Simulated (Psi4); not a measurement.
# C2H9NSi (SMILES CN(C)[SiH3]) at MP2/6-31G(d) (spherical functions), part 2 of 2

Psi4 1.11. The steps go on from the part before.

## 3. The distorted shape

The input, job.dat:

```
memory 1.6 GB

molecule m {
  0 1
  C     -1.159777     0.950758    -0.121384
  N     -0.370677     0.000658     0.622916
  C      0.950923     0.476058     0.949716
  Si    -0.710777    -1.681142     0.547916
  H     -0.722477     1.191758    -1.102484
  H     -1.253877     1.890758     0.436616
  H     -2.167077     0.562958    -0.289384
  H      0.891023     1.408358     1.525016
  H      1.870100     0.778300    -0.388400
  H      1.480723    -0.257442     1.561716
  H     -0.237677    -2.376042    -0.691084
  H     -2.186077    -1.853042     0.613016
  H     -0.040777    -2.335442     1.702716
  units angstrom
  symmetry c1
  no_reorient
  no_com
}

set {
  basis 6-31G*
  puream true
  e_convergence 1e-09
  d_convergence 1e-08
  scf_type pk
  num_frozen_docc 8
  mp2_type conv
}

energy_value = energy('mp2')
```

Launch:

```bash
$ psi4 -n 1 job.dat job.out
```

job.out:

```text
Psi4 1.11 release

   => Loading Basis Set <=

    Name: 6-31G*
    Role: ORBITAL
    Keyword: BASIS

         ---------------------------------------------------------
                                   SCF
                              RHF Reference
                        1 Threads,   1525 MiB Core
         ---------------------------------------------------------

  ==> Geometry <==

    Molecular point group: c1
    Full point group: C1

    Geometry (in Angstrom), charge = 0, multiplicity = 1:

       Center              X                  Y                   Z               Mass
    ------------   -----------------  -----------------  -----------------  -----------------
         C           -1.159777000000     0.950758000000    -0.121384000000    12.000000000000
         N           -0.370677000000     0.000658000000     0.622916000000    14.003074004430
         C            0.950923000000     0.476058000000     0.949716000000    12.000000000000
         SI          -0.710777000000    -1.681142000000     0.547916000000    27.976926534650
         H           -0.722477000000     1.191758000000    -1.102484000000     1.007825032230
         H           -1.253877000000     1.890758000000     0.436616000000     1.007825032230
         H           -2.167077000000     0.562958000000    -0.289384000000     1.007825032230
         H            0.891023000000     1.408358000000     1.525016000000     1.007825032230
         H            1.870100000000     0.778300000000    -0.388400000000     1.007825032230
         H            1.480723000000    -0.257442000000     1.561716000000     1.007825032230
         H           -0.237677000000    -2.376042000000    -0.691084000000     1.007825032230
         H           -2.186077000000    -1.853042000000     0.613016000000     1.007825032230
         H           -0.040777000000    -2.335442000000     1.702716000000     1.007825032230

  Running in c1 symmetry.

  Rotational constants: A =      0.21275  B =      0.10665  C =      0.09059 [cm^-1]
  Rotational constants: A =   6378.01834  B =   3197.41133  C =   2715.95509 [MHz]
  Nuclear repulsion =  178.837485953088702

  Charge       = 0
  Multiplicity = 1
  Electrons    = 42
  Nalpha       = 21
  Nbeta        = 21

  ==> Algorithm <==

  SCF Algorithm Type is PK.
  DIIS enabled.
  MOM disabled.
  Fractional occupation disabled.
  Guess Type is SAD.
  Energy threshold   = 1.00e-09
  Density threshold  = 1.00e-08
  Integral threshold = 1.00e-12

  ==> Primary Basis <==

  Basis Set: 6-31G*
    Blend: 6-31G*
    Number of shells: 44
    Number of basis functions: 78
    Number of Cartesian functions: 82
    Spherical Harmonics?: true
    Max angular momentum: 2

  ==> Integral Setup <==

  Using in-core PK algorithm.
   Calculation information:
      Number of atoms:                  13
      Number of AO shells:              44
      Number of primitives:            108
      Number of atomic orbitals:        82
      Number of basis functions:        78

      Integral cutoff                 1.00e-12
      Number of threads:                 1

  Performing in-core PK
  Using 9495642 doubles for integral storage.
  We computed 465552 shell quartets total.
  Whereas there are 490545 unique shell quartets.

  ==> DiskJK: Disk-Based J/K Matrices <==

    J tasked:                  Yes
    K tasked:                  Yes
    wK tasked:                  No
    Memory [MiB]:             1144
    Schwarz Cutoff:          1E-12

  Minimum eigenvalue in the overlap matrix is 9.8721967881E-03.
  Reciprocal condition number of the overlap matrix is 1.9116248869E-03.
    Using symmetric orthogonalization.

  ==> Pre-Iterations <==

  SCF Guess: Superposition of Atomic Densities via on-the-fly atomic UHF (no occupation information).

   -------------------------
    Irrep   Nso     Nmo
   -------------------------
     A         78      78
   -------------------------
    Total      78      78
   -------------------------

  ==> Iterations <==

                        Total Energy        Delta E     RMS |[F,P]|

   @RHF iter SAD:  -423.32974450992577   -4.23330e+02   0.00000e+00
   @RHF iter   1:  -424.15228493440270   -8.22540e-01   4.74334e-03 ADIIS/DIIS
   @RHF iter   2:  -424.22959678534471   -7.73119e-02   2.68791e-03 ADIIS/DIIS
   @RHF iter   3:  -424.25105788421979   -2.14611e-02   6.05933e-04 ADIIS/DIIS
   @RHF iter   4:  -424.25291369528532   -1.85581e-03   1.12503e-04 ADIIS/DIIS
   @RHF iter   5:  -424.25298511468816   -7.14194e-05   3.59826e-05 DIIS
   @RHF iter   6:  -424.25299321238788   -8.09770e-06   9.63384e-06 DIIS
   @RHF iter   7:  -424.25299394905778   -7.36670e-07   2.74118e-06 DIIS
   @RHF iter   8:  -424.25299400998369   -6.09259e-08   7.32292e-07 DIIS
   @RHF iter   9:  -424.25299401281228   -2.82859e-09   2.03269e-07 DIIS
   @RHF iter  10:  -424.25299401311719   -3.04908e-10   4.57766e-08 DIIS
   @RHF iter  11:  -424.25299401313703   -1.98384e-11   9.39845e-09 DIIS
  Energy and wave function converged.

  ==> Post-Iterations <==

    Orbital Energies [Eh]
    ---------------------

    Doubly Occupied:

       1A    -68.770181     2A    -15.557156     3A    -11.304548
       4A    -11.253351     5A     -6.130885     6A     -4.236709
       7A     -4.236686     8A     -4.236015     9A     -1.213070
      10A     -0.955299    11A     -0.853471    12A     -0.722509
      13A     -0.628834    14A     -0.618909    15A     -0.601316
      16A     -0.532489    17A     -0.511582    18A     -0.485675
      19A     -0.479108    20A     -0.452484    21A     -0.341597

    Virtual:

      22A      0.147741    23A      0.167905    24A      0.199532
      25A      0.212703    26A      0.254695    27A      0.288905
      28A      0.309401    29A      0.313388    30A      0.318010
      31A      0.338300    32A      0.341017    33A      0.391106
      34A      0.392369    35A      0.406342    36A      0.470735
      37A      0.579083    38A      0.667179    39A      0.731798
      40A      0.782891    41A      0.824748    42A      0.853249
      43A      0.869389    44A      0.887483    45A      0.915625
      46A      0.958585    47A      0.985194    48A      1.009645
      49A      1.043725    50A      1.114770    51A      1.127102
      52A      1.138017    53A      1.181151    54A      1.233989
      55A      1.241246    56A      1.253216    57A      1.308033
      58A      1.363254    59A      1.422930    60A      1.438705
      61A      1.459678    62A      1.620246    63A      1.682963
      64A      1.735624    65A      1.899687    66A      2.166558
      67A      2.196191    68A      2.265257    69A      2.347946
      70A      2.363519    71A      2.429732    72A      2.483361
      73A      2.565872    74A      2.665054    75A      2.775364
      76A      2.872397    77A      2.985192    78A      3.085625

    Final Occupation by Irrep:
              A
    DOCC [    21 ]
    NA   [    21 ]
    NB   [    21 ]

  @RHF Final Energy:  -424.25299401313703

   => Energetics <=

    Nuclear Repulsion Energy =            178.8374859530887022
    One-Electron Energy =                -937.9372151314560142
    Two-Electron Energy =                 334.8467351652302568
    Total Energy =                       -424.2529940131370267

Computation Completed

Properties will be evaluated at   0.000000,   0.000000,   0.000000 [a0]

Properties computed using the SCF density matrix

 Multipole Moments:

 ------------------------------------------------------------------------------------
     Multipole            Electronic (a.u.)      Nuclear  (a.u.)        Total (a.u.)
 ------------------------------------------------------------------------------------

 L = 1.  Multiply by 2.5417464519 to convert [e a0] to [Debye]
 Dipole X            :         30.3132955          -30.5471526           -0.2338571
 Dipole Y            :         30.3485873          -30.1606375            0.1879498
 Dipole Z            :        -38.3207194           38.4917483            0.1710289
 Magnitude           :                                                    0.3453479

 ------------------------------------------------------------------------------------

	total time  =          2 seconds =       0.03 minutes
 MINTS: Wrapper to libmints.

   Calculation information:
      Number of threads:                 1
      Number of atoms:                  13
      Number of AO shells:              44
      Number of SO shells:              44
      Number of primitives:            108
      Number of atomic orbitals:        82
      Number of basis functions:        78

      Number of irreps:                  1
      Integral cutoff                 1.00e-12
      Number of functions per irrep: [  78 ]

 OEINTS: Overlap, kinetic, potential, dipole, and quadrupole integrals
         stored in file 35.

      Computing two-electron integrals...done
      Computed 4607852 non-zero two-electron integrals.
        Stored in file 33.

  Module OCC Options:
  ----------------------------------------------------------------------------
  ACTIVE                        => (empty)
  BASIS_RELATIVISTIC            => (empty)
  BENCH                         => (empty)
  CACHELEVEL                    => (empty)
  CCL_ENERGY                    => (empty)
  CC_MAXITER                    => (empty)
  CC_TYPE                       => (empty)
  CEPA_OS_SCALE                 => (empty)
  CEPA_SOS_SCALE                => (empty)
  CEPA_SS_SCALE                 => (empty)
  CEPA_TYPE                     => (empty)
  CI_TYPE                       => (empty)
  CUBEPROP_BASIS_FUNCTIONS      => (empty)
  CUBEPROP_FILEPATH             => (empty)
  CUBEPROP_ISOCONTOUR_THRESHOLD => (empty)
  CUBEPROP_ORBITALS             => (empty)
  CUBEPROP_TASKS                => (empty)
  CUBIC_BASIS_TOLERANCE         => (empty)
  CUBIC_BLOCK_MAX_POINTS        => (empty)
  CUBIC_GRID_OVERAGE            => (empty)
  CUBIC_GRID_SPACING            => (empty)
  CUTOFF                        => (empty)
  DDX                           => (empty)
  DEBUG                         => (empty)
  DERTYPE                       => (empty)
  DF_BASIS_CC                   => (empty)
  DIE_IF_NOT_CONVERGED          => (empty)
  DIIS_MAX_VECS                 => (empty)
  DIIS_MIN_VECS                 => (empty)
  DKH_ORDER                     => (empty)
  DOCC                          => (empty)
  DO_DIIS                       => (empty)
  DO_LEVEL_SHIFT                => (empty)
  DO_SCS                        => (empty)
  DO_SOS                        => (empty)
  E3_SCALE                      => (empty)
  EA_POLES                      => (empty)
  EKT_EA                        => (empty)
  EKT_IP                        => (empty)
  EP_EA_POLES                   => (empty)
  EP_IP_POLES                   => (empty)
  EP_MAXITER                    => (empty)
  EXTERNAL_POTENTIAL_SYMMETRY   => (empty)
  E_CONVERGENCE                 => 1e-09           !
  FREEZE_CORE                   => (empty)
  FREEZE_CORE_POLICY            => (empty)
  FROZEN_DOCC                   => (empty)
  FROZEN_UOCC                   => (empty)
  INTEGRAL_PACKAGE              => (empty)
  IP_POLES                      => (empty)
  LEVEL_SHIFT                   => (empty)
  LITERAL_CFOUR                 => (empty)
  LS_THC_BASIS_TOLERANCE        => (empty)
  LS_THC_DF                     => (empty)
  LS_THC_PRUNING_SCHEME         => (empty)
  LS_THC_RADIAL_POINTS          => (empty)
  LS_THC_SPHERICAL_POINTS       => (empty)
  LS_THC_S_EPSILON              => (empty)
  LS_THC_WEIGHTS_TOLERANCE      => (empty)
  MAT_NUM_COLUMN_PRINT          => (empty)
  MAX_MOGRAD_CONVERGENCE        => (empty)
  MAX_RADIAL_MOMENT             => (empty)
  MBIS_D_CONVERGENCE            => (empty)
  MBIS_MAXITER                  => (empty)
  MBIS_PRUNING_SCHEME           => (empty)
  MBIS_RADIAL_POINTS            => (empty)
  MBIS_SPHERICAL_POINTS         => (empty)
  MOGRAD_DAMPING                => (empty)
  MOLDEN_WITH_VIRTUAL           => (empty)
  MO_MAXITER                    => (empty)
  MO_READ                       => (empty)
  MO_STEP_MAX                   => (empty)
  MO_WRITE                      => (empty)
  MP2_OS_SCALE                  => (empty)
  MP2_SOS_SCALE                 => (empty)
  MP2_SOS_SCALE2                => (empty)
  MP2_SS_SCALE                  => (empty)
  MP2_TYPE                      => CONV            !
  MP_TYPE                       => (empty)
  NAT_ORBS                      => (empty)
  NUM_FROZEN_DOCC               => 8               !
  NUM_FROZEN_UOCC               => (empty)
  NUM_GPUS                      => (empty)
  OCC_ORBS_PRINT                => (empty)
  OEPROP                        => (empty)
  OPT_METHOD                    => (empty)
  ORBITAL_OPTIMIZER_PACKAGE     => (empty)
  ORB_OPT                       => FALSE           !
  ORB_RESP_SOLVER               => (empty)
  ORTH_TYPE                     => (empty)
  OS_SCALE                      => (empty)
  PARENT_SYMMETRY               => (empty)
  PCG_BETA_TYPE                 => (empty)
  PCG_CONVERGENCE               => (empty)
  PCG_MAXITER                   => (empty)
  PCM                           => (empty)
  PE                            => (empty)
  PRINT                         => (empty)
  PRINT_NOONS                   => (empty)
  PROPERTIES                    => (empty)
  PROPERTIES_ORIGIN             => (empty)
  PUREAM                        => TRUE            !
  QC_MODULE                     => (empty)
  RAS1                          => (empty)
  RAS2                          => (empty)
  RAS3                          => (empty)
  RAS4                          => (empty)
  RELATIVISTIC                  => (empty)
  RELAXED                       => (empty)
  REMP_A                        => (empty)
  RESTRICTED_DOCC               => (empty)
  RESTRICTED_UOCC               => (empty)
  RMS_MOGRAD_CONVERGENCE        => (empty)
  R_CONVERGENCE                 => (empty)
  SCF_TYPE                      => PK              !
  SCREENING                     => (empty)
  SCS_TYPE                      => (empty)
  SOCC                          => (empty)
  SOS_TYPE                      => (empty)
  SPIN_SCALE_TYPE               => NONE            !
  SS_SCALE                      => (empty)
  SYMMETRIZE                    => (empty)
  TPDM_ABCD_TYPE                => (empty)
  WFN                           => (empty)
  WFN_TYPE                      => OMP2            !
  WRITER_FILE_LABEL             => (empty)
  ZORA_BASIS_TOLERANCE          => (empty)
  ZORA_NR_DEBUG                 => (empty)
  ZORA_PRUNING_SCHEME           => (empty)
  ZORA_RADIAL_POINTS            => (empty)
  ZORA_SPHERICAL_POINTS         => (empty)

 ==============================================================================
 ==============================================================================
 ==============================================================================

                             MP2

 ==============================================================================
 ==============================================================================
 ==============================================================================

	MO spaces per irreps...

	IRREP   FC    OCC   VIR  FV
	==============================
	   A     8    13    57    0
	==============================

	Memory is   1600 MB
	Cost of iabc is     24 MB
	Cost of abcd is     80 MB
	Switching to the incore algorithm for iabc..
	Switching to the incore algorithm for abcd..

	Computing MP2 energy using SCF MOs (Canonical MP2)...
	==============================================================================
	Nuclear Repulsion Energy (a.u.)    :   178.83748595308870
	SCF Energy (a.u.)                  :  -424.25299401313703
	REF Energy (a.u.)                  :  -424.25299401313703
	Alpha-Alpha Contribution (a.u.)    :    -0.05776534355140
	Alpha-Beta Contribution (a.u.)     :    -0.39461859940861
	Beta-Beta Contribution (a.u.)      :    -0.05776534355140
	Scaled_SS Correlation Energy (a.u.):    -0.03851022903426
	Scaled_OS Correlation Energy (a.u.):    -0.47354231929033
	SCS-MP2 Total Energy (a.u.)        :  -424.76504656146165
	SOS-MP2 Total Energy (a.u.)        :  -424.72653633242737
	SCSN-MP2 Total Energy (a.u.)       :  -424.45632802243790
	SCS-MP2-VDW Total Energy (a.u.)    :  -424.81587116393143
	SOS-PI-MP2 Total Energy (a.u.)     :  -424.80546005230906
	MP2 Correlation Energy (a.u.)      :    -0.51014928651140
	MP2 Total Energy (a.u.)            :  -424.76314329964845
	==============================================================================

	total time  =          0 seconds =       0.00 minutes

    Psi4 run time: 0:00:03.13
```

Wall time 4.2 s (1 thread of Intel Xeon 6975P-C (Granite Rapids), shared host); peak memory 0.34 GiB.

## 4. Outcome

This closing draws on all 2 parts.

At MP2/6-31G* (spherical functions), 8 core orbitals frozen:

```
                                                         quantity          value
                                        first shape: total energy  -424.83385 Eh
                 first shape: HOMO energy (Hartree–Fock orbitals)       -9.53 eV
                 first shape: LUMO energy (Hartree–Fock orbitals)        4.29 eV
               first shape: HOMO–LUMO gap (Hartree–Fock orbitals)       13.81 eV
         first shape: correlation energy (8 core orbitals frozen)     -501.4 mEh
                                    distorted shape: total energy  -424.76314 Eh
             distorted shape: HOMO energy (Hartree–Fock orbitals)       -9.30 eV
             distorted shape: LUMO energy (Hartree–Fock orbitals)        4.02 eV
           distorted shape: HOMO–LUMO gap (Hartree–Fock orbitals)       13.32 eV
     distorted shape: correlation energy (8 core orbitals frozen)     -510.1 mEh
energy change with the C3–H9 bond stretched from 1.101 to 1.651 Å       1.924 eV
```

What this shows: With the C3–H9 bond stretched from 1.101 to 1.651 Å the energy rises by 1.92 eV (186 kJ/mol). The first shape isn't relaxed at this level, so the change isn't measured from a minimum.
